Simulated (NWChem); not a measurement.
# C$_{3}$H$_{4}$F$_{2}$; SMILES C(C)=C(F)F

All runs: NWChem. The geometry was optimised at B3LYP/6-31G* (spherical d). Hybrids' shares of exact exchange are those that their runs print; pure functionals count as 0. The functionals differ in more than this share.

```
row              share of exact exchange  highest occupied level (eV)
---------------  -----------------------  ---------------------------
PBE/def2-SVP                        0.00                        -5.81
BLYP/def2-SVP                       0.00                        -5.65
B3LYP/def2-SVP                      0.20                     withheld
PBE0/def2-SVP                       0.25                        -7.20
PW6B95/def2-SVP                     0.28                        -7.32
```

Question: Fit a straight line of the last column on the one before it, predict the withheld value, and compare with the run.

Answer: 
1. Means of the 4 shown rows: x = 0.133, y = -6.495. Slope Σ(x − x̄)(y − ȳ)/Σ(x − x̄)² = -0.4073/0.07068 = -5.762; intercept -5.732.
2. The shown rows scatter about the line by 0.060 (root mean square); the largest residual is +0.08, at BLYP/def2-SVP.
3. At x = 0.20 (B3LYP/def2-SVP; inside the shown range) the line gives -6.88.
4. The run gives -6.93, -0.05 from the line, 0.8 times the scatter.
